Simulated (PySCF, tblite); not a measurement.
# C₄H₉GaSSi: geometry, infrared bands and NMR shifts

What infrared bands and NMR shifts should C₄H₉GaSSi (`CC#[C][GaH][CH2]S[SiH3]`) show?

The runs use tblite 0.8.0 and PySCF 2.14.0, with density-fitted response routines of our own; the level of theory stands in each step. All values are computed, except where a source is named. Atoms are numbered from 0 throughout.

### 1 The starting structure

16 atoms, charge 0, multiplicity 1; geometry from: force field or distance geometry start.

Bonds of the start (Å): C0–C1 1.49, C1–C2 1.19, C2–Ga3 2.20, Ga3–C4 1.87, C4–S5 1.81, S5–Si6 2.13, C0–H7 1.10, C0–H8 1.10, C0–H9 1.11, Ga3–H10 1.66, C4–H11 1.11, C4–H12 1.13, Si6–H13 1.48, Si6–H14 1.46, Si6–H15 1.48.

### 2 Geometry optimisation with GFN2-xTB

The job: settings as JSON, then the geometry in Å.

```
{"job": {"kind": "relax", "xc": "GFN2-xTB", "basis": "xTB"}, "charge": 0, "multiplicity": 1}
C      4.611700    -0.468500    -0.135700
C      3.155100    -0.150700    -0.192000
C      1.987600     0.076400    -0.207700
Ga    -0.174600     0.489500    -0.246400
C     -1.379800    -0.899600     0.064100
S     -2.839800    -0.538900     1.067000
Si    -4.080200     0.845700     0.018100
H      4.770100    -1.544600     0.033400
H      5.031000    -0.112600    -1.087400
H      5.052500     0.158600     0.666200
H     -0.565000     1.496200     1.011100
H     -1.678600    -1.280000    -0.937200
H     -0.715800    -1.652900     0.571800
H     -4.686600     1.860400     0.906900
H     -3.255000     1.573000    -0.941100
H     -5.240200     0.156900    -0.602500
```

The run is started by

```bash
$ OMP_NUM_THREADS=1 python probes_run.py task.json out
```

The driver reads the jobs from task.json and runs them one after another.

The log of the run:

```text
step      E/eV     max force
  0    -522.37566    4.286
  1    -522.56971    7.035
  2    -522.97881    1.529
  3    -523.12666    1.222
  4    -523.24967    1.256
  5    -523.33413    1.191
  6    -523.40984    0.996
  7    -523.47365    0.834
  8    -523.50943    0.700
  9    -523.53013    0.458
 10    -523.54846    0.461
 11    -523.56941    0.428
 12    -523.58736    0.352
 13    -523.60263    0.375
 14    -523.61622    0.430
 15    -523.63030    0.386
 16    -523.64452    0.419
 17    -523.65746    0.282
 18    -523.66573    0.165
 19    -523.66989    0.158
 20    -523.67389    0.218
 21    -523.67910    0.256
 22    -523.68420    0.206
 23    -523.68883    0.190
 24    -523.69359    0.190
 25    -523.69917    0.210
 26    -523.70544    0.262
 27    -523.71166    0.270
 28    -523.71655    0.226
 29    -523.71984    0.169
 30    -523.72232    0.157
 31    -523.72429    0.121
 32    -523.72611    0.146
 33    -523.72820    0.193
 34    -523.73055    0.196
 35    -523.73280    0.147
 36    -523.73444    0.085
 37    -523.73539    0.059
 38    -523.73619    0.073
 39    -523.73716    0.115
 40    -523.73822    0.099
 41    -523.73920    0.088
 42    -523.74001    0.062
 43    -523.74088    0.077
 44    -523.74208    0.093
 45    -523.74352    0.110
 46    -523.74478    0.114
 47    -523.74566    0.087
 48    -523.74644    0.061
 49    -523.74725    0.063
 50    -523.74791    0.064
 51    -523.74831    0.048
 52    -523.74859    0.043
 53    -523.74890    0.046
 54    -523.74927    0.053
 55    -523.74955    0.043
 56    -523.74969    0.029
 57    -523.74978    0.023
 58    -523.74986    0.025
 59    -523.74997    0.036
 60    -523.75010    0.048
 61    -523.75024    0.048
 62    -523.75038    0.033
 63    -523.75052    0.024
 64    -523.75061    0.019
 65    -523.75067    0.021
 66    -523.75073    0.023
 67    -523.75084    0.028
 68    -523.75103    0.040
 69    -523.75128    0.037
 70    -523.75148    0.033
 71    -523.75161    0.031
 72    -523.75173    0.030
 73    -523.75191    0.034
 74    -523.75218    0.035
 75    -523.75246    0.040
 76    -523.75267    0.042
 77    -523.75284    0.035
 78    -523.75302    0.030
 79    -523.75319    0.027
 80    -523.75330    0.019
 81    -523.75336    0.014
 82    -523.75339    0.013
 83    -523.75344    0.015
 84    -523.75351    0.021
 85    -523.75360    0.017
 86    -523.75369    0.023
 87    -523.75376    0.015
 88    -523.75382    0.016
 89    -523.75385    0.016
 90    -523.75389    0.016
 91    -523.75395    0.020
 92    -523.75404    0.030
 93    -523.75415    0.032
 94    -523.75425    0.024
 95    -523.75432    0.020
 96    -523.75436    0.020
 97    -523.75441    0.017
 98    -523.75446    0.015
 99    -523.75449    0.011
100    -523.75450    0.011
101    -523.75453    0.012
102    -523.75456    0.017
103    -523.75461    0.017
104    -523.75464    0.014
105    -523.75467    0.013
106    -523.75468    0.019
107    -523.75470    0.028
108    -523.75472    0.016
109    -523.75478    0.017
110    -523.75481    0.017
111    -523.75485    0.015
112    -523.75488    0.011
113    -523.75491    0.010
```

Step by step: (not every step is listed)

| step | energy from step 0 (eV) | largest force (eV/Å) |
| --- | --- | --- |
| 0 | 0.0000 | 4.2864 |
| 1 | -0.1940 | 7.0351 |
| 2 | -0.6031 | 1.5295 |
| 3 | -0.7510 | 1.2221 |
| 4 | -0.8740 | 1.2557 |
| 5 | -0.9585 | 1.1911 |
| 6 | -1.0342 | 0.9960 |
| 7 | -1.0980 | 0.8343 |
| 8 | -1.1338 | 0.6999 |
| 18 | -1.2901 | 0.1651 |
| 28 | -1.3409 | 0.2265 |
| 38 | -1.3605 | 0.0732 |
| 48 | -1.3708 | 0.0613 |
| 58 | -1.3742 | 0.0245 |
| 68 | -1.3754 | 0.0398 |
| 78 | -1.3774 | 0.0301 |
| 88 | -1.3782 | 0.0157 |
| 98 | -1.3788 | 0.0153 |
| 108 | -1.3791 | 0.0157 |
| 109 | -1.3791 | 0.0166 |
| 110 | -1.3791 | 0.0174 |
| 111 | -1.3792 | 0.0150 |
| 112 | -1.3792 | 0.0114 |
| 113 | -1.3792 | 0.0097 |

Close pairs (by a distance rule), those that changed most:

| bond | before (Å) | after (Å) | change (Å) |
| --- | --- | --- | --- |
| C2–Ga3 | 2.202 | 1.957 | -0.244 |
| Ga3–C4 | 1.865 | 2.032 | +0.167 |
| Ga3–H10 | 1.657 | 1.566 | -0.092 |
| C0–C1 | 1.492 | 1.448 | -0.044 |
| C4–S5 | 1.808 | 1.844 | +0.036 |
| C4–H12 | 1.125 | 1.095 | -0.030 |
| Si6–H13 | 1.479 | 1.451 | -0.028 |
| C1–C2 | 1.189 | 1.213 | +0.024 |

The final coordinates are the input of the step that follows.

### 3 Infrared spectrum with GFN2-xTB

The job: settings as JSON, then the geometry in Å.

```
{"job": {"kind": "ir", "xc": "GFN2-xTB", "basis": "xTB"}, "charge": 0, "multiplicity": 1}
C      4.439914    -0.393050    -0.177105
C      3.017605    -0.132408    -0.105799
C      1.827253     0.095702    -0.052608
Ga    -0.092639     0.440791     0.108600
C     -1.478710    -1.043850     0.041967
S     -2.686092    -0.431453     1.293477
Si    -3.801885     0.881693     0.023212
H      4.632724    -1.456943    -0.040351
H      4.827477    -0.084596    -1.148023
H      4.958155     0.163644     0.603394
H     -0.503818     1.884536     0.553492
H     -2.020006    -1.287859    -0.874652
H     -1.067901    -1.974531     0.447764
H     -4.668464     1.587709     0.948800
H     -2.869288     1.740782    -0.719312
H     -4.521924     0.018777    -0.914268
```

The log of the run:

```text
mode    cm-1     km/mol
  1     -25.2      1.18
  2     -21.0      0.14
  3      37.0      0.59
  4      73.1      1.50
  5      78.8      2.21
  6     112.1      0.21
  7     116.4      7.23
  8     155.2     17.08
  9     214.4      9.68
 10     311.3      4.59
 11     311.6      4.71
 12     323.6     57.66
 13     364.2     56.69
 14     501.2    153.33
 15     508.1     51.10
 16     537.7     68.92
 17     556.8     64.11
 18     573.5     20.51
 19     629.2    234.69
 20     672.1      7.97
 21     714.3    142.12
 22     759.7    404.81
 23     795.7    211.31
 24    1001.8      6.72
 25    1011.7      6.36
 26    1013.5      4.89
 27    1038.4      0.77
 28    1059.8     16.77
 29    1380.1      1.36
 30    1406.7      2.09
 31    1447.3      7.63
 32    1447.9      7.43
 33    1625.0    394.01
 34    2186.8    252.50
 35    2245.0    232.22
 36    2260.7    190.23
 37    2371.4    206.59
 38    2910.7     11.35
 39    2924.3     17.14
 40    3003.6     16.91
 41    3005.0     16.23
 42    3010.5     25.96
```

Which atoms move in the most intense modes:

| cm⁻¹ | km/mol | atoms |
| --- | --- | --- |
| 629 | 234.7 | H10 82 % |
| 760 | 404.8 | H15 35 %, H13 35 %, H14 20 % |
| 796 | 211.3 | H14 50 %, H15 45 % |
| 1625 | 394.0 | H10 98 % |
| 2187 | 252.5 | H14 95 % |
| 2245 | 232.2 | C1 56 %, C2 43 % |
| 2261 | 190.2 | H15 96 % |
| 2371 | 206.6 | H13 97 % |

### 4 Shielding tensors: PBE0/pcSseg-1

Same as in step 3 but for these lines:

```diff
@@ -1,2 +1,2 @@
-{"job": {"kind": "ir", "xc": "GFN2-xTB", "basis": "xTB"}, "charge": 0, "multiplicity": 1}
+{"job": {"kind": "nmr", "xc": "PBE0", "basis": "pcSseg-1"}, "charge": 0, "multiplicity": 1}
 C      4.439914    -0.393050    -0.177105
```

With the program's defaults for keys left out, this is: GIAO PBE0/pcSseg-1 NMR shielding, non-relativistic, gas phase.

The log of the run:

```text
coarse grid: 63112 points
cycle   1  E = -2769.2448181416  dE = -7.002e-02  |g| = 1.050e+00  |ddm| = 4.088e+00
cycle   2  E = -2769.1750031089  dE =  6.982e-02  |g| = 1.242e+00  |ddm| = 1.996e+00
cycle   3  E = -2769.3624725393  dE = -1.875e-01  |g| = 8.376e-02  |ddm| = 1.190e+00
cycle   4  E = -2769.3633710270  dE = -8.985e-04  |g| = 3.284e-02  |ddm| = 1.129e-01
cycle   5  E = -2769.3635830601  dE = -2.120e-04  |g| = 1.678e-02  |ddm| = 3.564e-02
cycle   6  E = -2769.3636506461  dE = -6.759e-05  |g| = 4.191e-03  |ddm| = 1.400e-02
cycle   7  E = -2769.3636546401  dE = -3.994e-06  |g| = 8.840e-04  |ddm| = 3.675e-03
final grid: 130144 points
cycle   8  E = -2769.3636282042  dE =  1.703e-07  |g| = 1.239e-03  |ddm| = 2.351e-03
cycle   9  E = -2769.3636275227  dE =  6.815e-07  |g| = 2.040e-03  |ddm| = 2.694e-03
cycle  10  E = -2769.3636285762  dE = -1.054e-06  |g| = 3.157e-04  |ddm| = 1.700e-03
cycle  11  E = -2769.3636286011  dE = -2.489e-08  |g| = 4.994e-05  |ddm| = 2.565e-04
cycle  12  E = -2769.3636286018  dE = -6.721e-10  |g| = 7.090e-06  |ddm| = 5.451e-05
converged SCF energy = -2769.3636286018

GIAO shielding tensors (ppm)
atom      isotropic    diamagn.    paramagn.     s11        s22        s33       span
  0 C      180.703     251.019     -70.316    172.482    172.692    196.935     24.453
  1 C       70.738     275.057    -204.319    -23.535    -17.752    253.502    277.037
  2 C       88.877     263.022    -174.145     -5.163      3.709    268.084    273.247
  3 Ga    1319.873    2639.871   -1319.998   1213.733   1315.374   1430.512    216.779
  4 C      168.315     256.420     -88.106    156.042    165.512    183.391     27.348
  5 S      727.225    1057.479    -330.253    611.849    660.907    908.920    297.071
  6 Si     401.222     879.380    -478.158    353.948    387.331    462.388    108.441
  7 H       29.656      28.431       1.226     24.434     28.162     36.374     11.940
  8 H       29.608      27.280       2.329     24.657     27.919     36.249     11.592
  9 H       29.615      26.861       2.753     24.503     27.969     36.372     11.869
 10 H       26.109      29.550      -3.441     19.921     23.247     35.159     15.237
 11 H       29.868      32.982      -3.114     23.870     28.691     37.042     13.172
 12 H       29.677      32.476      -2.799     23.371     28.030     37.630     14.259
 13 H       27.265      28.201      -0.936     23.348     24.340     34.105     10.757
 14 H       27.429      29.381      -1.952     23.269     27.781     31.237      7.969
 15 H       27.268      28.608      -1.340     23.056     25.082     33.666     10.611
```

Run time: 62 s. Hardware: 1 thread of Arm Neoverse N1, shared host; peak memory 1 GiB.

Shifts follow as δ = σ(reference) − σ, with reference shieldings (ppm) from runs at the same level and on the same kind of geometry: 1H TMS 31.72, 13C TMS 186.9, 29Si TMS 349.2, 33S CS2 504. The references are single molecules in the gas phase. Atoms listed in one row are averaged.

| atoms | environment | σ (ppm) | δ (ppm) |
| --- | --- | --- | --- |
| C1 | alkyne carbon | 70.7 | 116.2 |
| C2 | alkyne carbon | 88.9 | 98.0 |
| C4 | sp3 CH2 bonded to Ga and S | 168.3 | 18.6 |
| C0 | propargylic methyl carbon | 180.7 | 6.2 |
| H10 | hydrogen on a Ga bonded to 2 C | 26.11 | 5.61 |
| H13, H14, H15 | hydrogen on a silicon bonded to S | 27.32 | 4.40 |
| H7, H8, H9 | hydrogen on a propargylic methyl carbon | 29.63 | 2.09 |
| H11, H12 | hydrogen on an sp3 CH2 bonded to Ga and S | 29.77 | 1.94 |
| Ga3 | Ga bonded to 2 C, H | 1320 | – |
| S5 | sulfur bonded to C, Si | 727 | -223 |
| Si6 | silicon bonded to S, 3 H | 401.2 | -52.1 |

Charges from the same density, by scheme (e):

| atoms | Mulliken | IAO | Hirshfeld | ESP fit |
| --- | --- | --- | --- | --- |
| C0 | -0.15 | -0.44 | -0.10 | -0.55 |
| C1 | -0.15 | 0.00 | -0.04 | 0.38 |
| C2 | -0.50 | -0.36 | -0.25 | -0.82 |
| Ga3 | 0.75 | 0.64 | 0.44 | 1.01 |
| C4 | -0.69 | -0.62 | -0.19 | -0.65 |
| S5 | -0.27 | -0.15 | -0.10 | -0.25 |
| Si6 | 0.46 | 0.55 | 0.29 | 0.29 |

Mayer bond orders: C0–C1 1.16, C1–C2 2.56, C2–Ga3 0.86, Ga3–C4 0.75, C4–S5 0.96, S5–Si6 0.95.

### 5 Results

| quantity | value |
| --- | --- |
| strongest single infrared mode (GFN2-xTB) | 760 cm⁻¹, 405 km/mol |
| zero-point energy (GFN2-xTB) | 63.9 kcal/mol |
| 13C shifts against TMS (PBE0/pcSseg-1) | 116.2, 98.0, 18.6, 6.2 ppm |
| 1H shifts against TMS (PBE0/pcSseg-1, means over atoms taken as alike) | 5.61, 4.40, 2.09, 1.94 ppm |
| 33S shifts against CS2 (PBE0/pcSseg-1) | -223 ppm |
| 29Si shifts against TMS (PBE0/pcSseg-1) | -52.1 ppm |
| shieldings of Ga (PBE0/pcSseg-1) | Ga3 1319.9 ppm |

What this shows: The optimisation took 113 steps and gained 1.379 eV; among the close pairs (by a distance rule), C2–Ga3 changed most, from 2.202 to 1.957 Å. The lowest mode is imaginary (25i cm⁻¹), so the xTB geometry is not a minimum. The strongest single mode, at 760 cm⁻¹, is carried by H15, H13, H14. GFN2-xTB is a fitted tight-binding method: band positions and strengths are rough. Its intensities can rank the bands wrongly. At PBE0/pcSseg-1: The widest tensor belongs to S5: span 297 ppm, with a paramagnetic part of -330 ppm. Spin-orbit coupling is left out, which matters for shieldings and couplings at and beside the heavy atoms.
